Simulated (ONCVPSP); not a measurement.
# Ag, ONCV: a sweep of the debl of the d channel, part 2 of 3

One potential is built and tested. Then the debl of the d channel is changed, to learn what it costs or gains.

ONCVPSP 4.0.1; first potential LDA (Perdew-Wang 92), fully relativistic. The steps go on from the part before.

## 6. Variant: debl of the d channel (Ha) = 0.15

Ag.dat reads:

```
# ATOM AND REFERENCE CONFIGURATION
# atsym  z   nc   nv     iexc    psfile
  Ag 47.00    6    3  -001012      upf
#
#   n    l    f
    1    0    2.00
    2    0    2.00
    2    1    6.00
    3    0    2.00
    3    1    6.00
    3    2   10.00
    4    0    2.00
    4    1    6.00
    4    2    8.00
#
# PSEUDOPOTENTIAL AND OPTIMIZATION
# lmax
    2
#
#   l,   rc,      ep,       ncon, nbas, qcut
    0    0.95    0.00    4    9    7.10
    1    1.55    0.00    4    8    8.00
    2    1.25    0.00    4    9    8.60
#
# LOCAL POTENTIAL
# lloc, lpopt,  rc(5),   dvloc0
    4    5    0.85    0.00
#
# VANDERBILT-KLEINMAN-BYLANDER PROJECTORs
# l, nproj, debl
    0    2    2.60
    1    2    3.70
    2    2    0.15
#
# MODEL CORE CHARGE
# icmod, fcfact, rcfact
    0    0.00    0.00
#
# LOG DERIVATIVE ANALYSIS
# epsh1, epsh2, depsh
   -6.00    5.00    0.04
#
# OUTPUT GRID
# rlmax, drl
    6.00    0.01
#
# TEST CONFIGURATIONS
# ncnf
    4
# nvcnf
#   n    l    f
    4
    4    0    2.00
    4    1    6.00
    4    2   10.00
    5    0    1.00
#
    3
    4    0    2.00
    4    1    6.00
    4    2   10.00
#
    3
    4    0    2.00
    4    1    6.00
    4    2    9.00
#
    4
    4    0    1.00
    4    1    6.00
    4    2   10.00
    5    0    1.00
#
```

On the command line:

```
$ oncvpspr.x < Ag.dat > Ag.out
```

Output in Ag.out (without the consistency checks and plot data):

```text
ONCVPSP  (Optimized Norm-Conservinng Vanderbilt PSeudopotential)
relativistic version 4.0.1

[... all-electron levels as in step 2 ...]

Begin loop to  construct optimized pseudo wave functions
and semi-local pseudopoentials for all angular momenta

WARNING wellstate: negative energy specified for n= 5 l=  0
WARNING scattering state with energy  0.25000000
WARNING will be used for the first projector

   Wellstate for l =  0  n =  7 kap= -1
     eigenvalue =   0.2500
     asymptotic potential =   0.7500
     half-point radius =  4.9668

Calculating optimized projector #   1

 for l=   0

    Fraction of norm inside rc  0.591332
    Optimizing pswf for qcut=   7.08 a_B^-1,  ecut=  25.09 Ha
    Residual kinetic energy error=  2.51D-02 Ha

    Energy error per electron        Cutoff
         Ha          eV             Ha
         0.01000     0.27211       45.65
         0.00100     0.02721      231.47
         0.00010     0.00272      273.01
         0.00001     0.00027      361.44

Calculating optimized projector #   2

 for l=   0

    Fraction of norm inside rc  0.013822
    Optimizing pswf for qcut=   7.08 a_B^-1,  ecut=  25.09 Ha
    Residual kinetic energy error=  2.65D-03 Ha

    Energy error per electron        Cutoff
         Ha          eV             Ha
         0.01000     0.27211       19.30
         0.00100     0.02721       30.52
         0.00010     0.00272      102.85
         0.00001     0.00027      317.37

   Wellstate for l =  1  n =  6 kap= -2
     eigenvalue =   0.1999
     asymptotic potential =   0.6999
     half-point radius =  2.8350

Calculating optimized projector #   1

 for l=   1

    Fraction of norm inside rc  0.927220
    Optimizing pswf for qcut=   8.00 a_B^-1,  ecut=  32.01 Ha
    Residual kinetic energy error=  1.15D-06 Ha

    Energy error per electron        Cutoff
         Ha          eV             Ha
         0.01000     0.27211       15.00
         0.00100     0.02721       18.72
         0.00010     0.00272       21.94
         0.00001     0.00027       24.50

Calculating optimized projector #   2

 for l=   1

    Fraction of norm inside rc  0.036019
    Optimizing pswf for qcut=   8.00 a_B^-1,  ecut=  32.01 Ha
    Residual kinetic energy error=  5.18D-06 Ha

    Energy error per electron        Cutoff
         Ha          eV             Ha
         0.01000     0.27211       11.34
         0.00100     0.02721       15.56
         0.00010     0.00272       18.89
         0.00001     0.00027       29.04

   Wellstate for l =  1  n =  6 kap=  1
     eigenvalue =   0.0055

Calculating optimized projector #   1

 for l=   1

    Fraction of norm inside rc  0.939540
    Optimizing pswf for qcut=   8.00 a_B^-1,  ecut=  32.01 Ha
    Residual kinetic energy error=  2.99D-07 Ha

    Energy error per electron        Cutoff
         Ha          eV             Ha
         0.01000     0.27211       16.19
         0.00100     0.02721       20.38
         0.00010     0.00272       23.95
         0.00001     0.00027       26.72

Calculating optimized projector #   2

 for l=   1

    Fraction of norm inside rc  0.039414
    Optimizing pswf for qcut=   8.00 a_B^-1,  ecut=  32.01 Ha
    Residual kinetic energy error=  4.05D-06 Ha

    Energy error per electron        Cutoff
         Ha          eV             Ha
         0.01000     0.27211       12.19
         0.00100     0.02721       16.64
         0.00010     0.00272       20.13
         0.00001     0.00027       24.04

WARNING wellstate: negative energy specified for n= 5 l=  2
WARNING scattering state with energy  0.25000000
WARNING will be used for the first projector

   Wellstate for l =  2  n =  6 kap= -3
     eigenvalue =   0.2500
     asymptotic potential =   0.7500
     half-point radius =  4.3389

Calculating optimized projector #   1

 for l=   2

    Fraction of norm inside rc  0.559205
    Optimizing pswf for qcut=   8.59 a_B^-1,  ecut=  36.88 Ha
    Residual kinetic energy error=  2.18D-04 Ha

    Energy error per electron        Cutoff
         Ha          eV             Ha
         0.01000     0.27211       25.99
         0.00100     0.02721       32.69
         0.00010     0.00272       48.29
         0.00001     0.00027      178.16

Calculating optimized projector #   2

 for l=   2

    Fraction of norm inside rc  0.039498
    Optimizing pswf for qcut=   8.59 a_B^-1,  ecut=  36.88 Ha
    Residual kinetic energy error=  5.73D-05 Ha

    Energy error per electron        Cutoff
         Ha          eV             Ha
         0.01000     0.27211       20.45
         0.00100     0.02721       28.69
         0.00010     0.00272       35.38
         0.00001     0.00027       51.28

   Wellstate for l =  2  n =  6 kap=  2
     eigenvalue =  -1.4805

Calculating optimized projector #   1

 for l=   2

    Fraction of norm inside rc  0.569866
    Optimizing pswf for qcut=   8.59 a_B^-1,  ecut=  36.88 Ha
    Residual kinetic energy error=  2.53D-04 Ha

    Energy error per electron        Cutoff
         Ha          eV             Ha
         0.01000     0.27211       26.35
         0.00100     0.02721       33.05
         0.00010     0.00272       51.81
         0.00001     0.00027      181.55

Calculating optimized projector #   2

 for l=   2

    Fraction of norm inside rc  0.039142
    Optimizing pswf for qcut=   8.59 a_B^-1,  ecut=  36.88 Ha
    Residual kinetic energy error=  6.50D-05 Ha

    Energy error per electron        Cutoff
         Ha          eV             Ha
         0.01000     0.27211       20.77
         0.00100     0.02721       29.01
         0.00010     0.00272       35.72
         0.00001     0.00027       53.29

Construct Vanderbilt / Kleinmman-Bylander projectors

B matrix Hermiticity error, ll=  0  kap= -1
   1   2    5.2028D-04

  Orthonormal projector coefficients  2.7261E+01  5.7937E+00

B matrix Hermiticity error, ll=  1  kap= -2
   1   2   -3.3766D-04

  Orthonormal projector coefficients  1.3173E+01  1.6731E+00

B matrix Hermiticity error, ll=  1  kap=  1
   1   2   -3.6747D-04

  Orthonormal projector coefficients  1.2936E+01  1.6538E+00

B matrix Hermiticity error, ll=  2  kap= -3
   1   2   -1.6382D-04

  Orthonormal projector coefficients  7.8460E+00  1.5946E+00

B matrix Hermiticity error, ll=  2  kap=  2
   1   2   -1.6762D-04

  Orthonormal projector coefficients  7.9758E+00  1.7439E+00

 Orthonormal scalar projector coefficients, l =  1
  1.3090E+01  1.6680E+00  2.5040E-03  1.3581E-05

 Orthonormal spin-orbit projector coefficients, l =  1
  3.7604E-01 -2.6813E-01  6.3678E-02 -4.6263E-04

 Orthonormal scalar projector coefficients, l =  2
  7.8955E+00  1.6558E+00  8.0649E-04  1.8463E-04

 Orthonormal spin-orbit projector coefficients, l =  2
 -1.6077E-01  5.1180E-02 -1.1325E-02  9.2844E-03

Pseudoatom total energy -144.516892

Diagnostic tests using Vanderbilt-Kleinman-Bylander pseudopotentials
  relativistic with J = L +/- 1/2 projectors

   l  kap   rcore       rmatch      e in        delta e    norm test   slope test

   0  -1   0.9519703   0.9808742  -4.9112248  -0.0000949   1.0002163   1.0002791
   0  -1   0.9519703   0.9808742   0.2500000  -0.0000268   1.0008707   1.0008707

   1  -2   1.5547402   1.6019454  -3.5000551  -0.0000020   1.0001713   1.0001794
   1   1   1.5547402   1.6019454  -3.6945312   0.0000021   1.0001861   1.0001806
   1  -2   1.5547402   1.6019454   0.1999449   0.0000527   1.0002902   1.0002902
   1   1   1.5547402   1.6019454   0.1887882   0.0000585   1.0002727   1.0002727

   2  -3   1.2535178   1.2915773  -1.6056903  -0.0000164   1.0001305   1.0002062
   2   2   1.2535178   1.2915773  -1.6305229   0.0000380   1.0001420   1.0001091
   2  -3   1.2535178   1.2915773   0.2500000   0.0000192   1.0003642   1.0003642
   2   2   1.2535178   1.2915773   0.2472578   0.0000220   1.0003689   1.0003689

Diagnostic tests using Vanderbilt-Kleinman-Bylander pseudopotentials
  relativistic with scalar and spin-orbit non-local projectors

   l  kap   rcore       rmatch      e in        delta e    norm test   slope test

   0  -1   0.9519703   0.9808742  -4.9112248  -0.0000949   1.0002163   1.0002791
   0  -1   0.9519703   0.9808742   0.2500000  -0.0000268   1.0008707   1.0008707

   1  -2   1.5547402   1.6019454  -3.5000551  -0.0002152   1.0001853   1.0001308
   1   1   1.5547402   1.6019454  -3.6945312  -0.0002003   1.0001932   1.0001341
   1  -2   1.5547402   1.6019454   0.1999449   0.0000520   1.0002935   1.0002935
   1   1   1.5547402   1.6019454   0.1887882   0.0000507   1.0002837   1.0002837

   2  -3   1.2535178   1.2915773  -1.6056903  -0.0002359   1.0001195   0.9997992
   2   2   1.2535178   1.2915773  -1.6305229  -0.0001846   1.0001327   0.9997232
   2  -3   1.2535178   1.2915773   0.2500000  -0.0003048   1.0003388   1.0003388
   2   2   1.2535178   1.2915773   0.2472578  -0.0002962   1.0003422   1.0003422

Ghost test for J = L + 1/2

 Testing for bound ghosts
   n   l    E NL Schr. Eq   E Basis Diag.   E Cutoff

   1   0       -4.911320       -4.910739    384.07

   2   1       -3.500057       -3.500056    126.00

   3   2       -1.605707       -1.602411    281.81

 Testing for highly-localized positive-energy ghosts
       l    <radius>/rc     E Basis Diag.   E Cutoff

       0        0.284096        5.555686    384.07  WARNING - GHOST(+)

Ghost test for J = L - 1/2

 Testing for bound ghosts
   n   l    E NL Schr. Eq   E Basis Diag.   E Cutoff

   1   0       -4.911320       -4.910739    384.07

   2   1       -3.694529       -3.694528    126.00

   3   2       -1.630485       -1.627470    281.81

 Testing for highly-localized positive-energy ghosts
       l    <radius>/rc     E Basis Diag.   E Cutoff

       0        0.284096        5.555686    384.07  WARNING - GHOST(+)

Test configuration 0

   n   l kap    f        eae           eps        diff
   1   0  -1  2.0000 -930.62798089
   2   0  -1  2.0000 -138.26624448
   2   1  -2  4.0000 -122.23566268
   2   1   1  2.0000 -128.66891850
   3   0  -1  2.0000  -26.51664064
   3   1  -2  4.0000  -21.55898556
   3   1   1  2.0000  -22.69480121
   3   2  -3  6.0000  -14.53837238
   3   2   2  4.0000  -14.76740516
   4   0  -1  2.0000   -4.91122484   -4.91131971   -9.49E-05
   4   1  -2  4.0000   -3.50005514   -3.50005710   -1.96E-06
   4   1   1  2.0000   -3.69453121   -3.69452910    2.11E-06
   4   2  -3  4.8000   -1.60569032   -1.60570673   -1.64E-05
   4   2   2  3.2000   -1.63052291   -1.63048488    3.80E-05

    Total energies and differences
      AE_ref= -5.30987873E+03  AE_tst= -5.30987873E+03  dif=  0.00E+00
      PS_ref= -1.44516892E+02  PS_tst= -1.44516892E+02  dif=  0.00E+00
      PSP excitation error=  0.00E+00

Test configuration 1

   n   l kap    f        eae           eps        diff
   1   0  -1  2.0000 -929.17433351
   2   0  -1  2.0000 -136.80676958
   2   1  -2  4.0000 -120.77659567
   2   1   1  2.0000 -127.20998826
   3   0  -1  2.0000  -25.06434601
   3   1  -2  4.0000  -20.10680569
   3   1   1  2.0000  -21.24229714
   3   2  -3  6.0000  -13.08492019
   3   2   2  4.0000  -13.31383738
   4   0  -1  2.0000   -3.49197553   -3.49262914   -6.54E-04
   4   1  -2  4.0000   -2.09610502   -2.09582578    2.79E-04
   4   1   1  2.0000   -2.28571070   -2.28556001    1.51E-04
   4   2  -3  6.0000   -0.27349971   -0.27356797   -6.83E-05
   4   2   2  4.0000   -0.29413747   -0.29417861   -4.11E-05
   5   0  -1  1.0000   -0.17323715   -0.17319707    4.01E-05

    Total energies and differences
      AE_ref= -5.30987873E+03  AE_tst= -5.31233799E+03  dif= -2.46E+00
      PS_ref= -1.44516892E+02  PS_tst= -1.46976345E+02  dif= -2.46E+00
      PSP excitation error=  1.86E-04

Test configuration 2

   n   l kap    f        eae           eps        diff
   1   0  -1  2.0000 -929.47793916
   2   0  -1  2.0000 -137.10597382
   2   1  -2  4.0000 -121.07603485
   2   1   1  2.0000 -127.50953632
   3   0  -1  2.0000  -25.36505212
   3   1  -2  4.0000  -20.40751266
   3   1   1  2.0000  -21.54296085
   3   2  -3  6.0000  -13.38521277
   3   2   2  4.0000  -13.61410858
   4   0  -1  2.0000   -3.79649445   -3.79730205   -8.08E-04
   4   1  -2  4.0000   -2.40182856   -2.40156464    2.64E-04
   4   1   1  2.0000   -2.59105924   -2.59096332    9.59E-05
   4   2  -3  6.0000   -0.57672500   -0.57681366   -8.87E-05
   4   2   2  4.0000   -0.59772954   -0.59779554   -6.60E-05

    Total energies and differences
      AE_ref= -5.30987873E+03  AE_tst= -5.31204042E+03  dif= -2.16E+00
      PS_ref= -1.44516892E+02  PS_tst= -1.46678822E+02  dif= -2.16E+00
      PSP excitation error=  2.34E-04

Test configuration 3

   n   l kap    f        eae           eps        diff
   1   0  -1  2.0000 -930.01344087
   2   0  -1  2.0000 -137.64571147
   2   1  -2  4.0000 -121.61546932
   2   1   1  2.0000 -128.04885880
   3   0  -1  2.0000  -25.90237710
   3   1  -2  4.0000  -20.94480371
   3   1   1  2.0000  -22.08035117
   3   2  -3  6.0000  -13.92305654
   3   2   2  4.0000  -14.15199117
   4   0  -1  2.0000   -4.32126313   -4.32188869   -6.26E-04
   4   1  -2  4.0000   -2.91984076   -2.91970829    1.32E-04
   4   1   1  2.0000   -3.11121138   -3.11118085    3.05E-05
   4   2  -3  5.4000   -1.06199111   -1.06216116   -1.70E-04
   4   2   2  3.6000   -1.08487498   -1.08501119   -1.36E-04

    Total energies and differences
      AE_ref= -5.30987873E+03  AE_tst= -5.31121773E+03  dif= -1.34E+00
      PS_ref= -1.44516892E+02  PS_tst= -1.45856005E+02  dif= -1.34E+00
      PSP excitation error=  1.05E-04

Test configuration 4

   n   l kap    f        eae           eps        diff
   1   0  -1  2.0000 -929.82437722
   2   0  -1  2.0000 -137.41266540
   2   1  -2  4.0000 -121.38492330
   2   1   1  2.0000 -127.81949294
   3   0  -1  2.0000  -25.66616338
   3   1  -2  4.0000  -20.70821132
   3   1   1  2.0000  -21.84427330
   3   2  -3  6.0000  -13.68461146
   3   2   2  4.0000  -13.91364820
   4   0  -1  1.0000   -4.02683754   -4.02793302   -1.10E-03
   4   1  -2  4.0000   -2.61623689   -2.61841036   -2.17E-03
   4   1   1  2.0000   -2.81063856   -2.81304599   -2.41E-03
   4   2  -3  6.0000   -0.74404361   -0.74386914    1.74E-04
   4   2   2  4.0000   -0.76745088   -0.76724338    2.08E-04
   5   0  -1  1.0000   -0.48690937   -0.48700846   -9.91E-05

    Total energies and differences
      AE_ref= -5.30987873E+03  AE_tst= -5.30858705E+03  dif=  1.29E+00
      PS_ref= -1.44516892E+02  PS_tst= -1.43224506E+02  dif=  1.29E+00
      PSP excitation error= -7.13E-04
```

Wall time 5.5 s (1 thread, shared host).

The projector energies used in the s channel were -4.911, 0.250 Ha; the program set a typed value aside. The projector energies used in the d channel were -1.606, 0.250 Ha (j = l + 1/2); the program set a typed value aside.

Excitation and ionisation energies from 4s2 4p6 4d8, with the error of the potential.

| valence configuration | charge | ΔE all-electron (eV) | error AE − PS (meV) |
| --- | --- | --- | --- |
| 4s2 4p6 4d10 5s1 | 0 | -66.920 | +5.1 |
| 4s2 4p6 4d10 | +1 | -58.823 | +6.4 |
| 4s2 4p6 4d9 | +2 | -36.436 | +2.9 |
| 4s1 4p6 4d10 5s1 | +1 | 35.148 | -19 |

Compared with the first run, the loose cutoff stays at 231 Ha, the largest test error stays at -19 meV and there is no bound ghost.

(Part 2 of 3 ends here.)
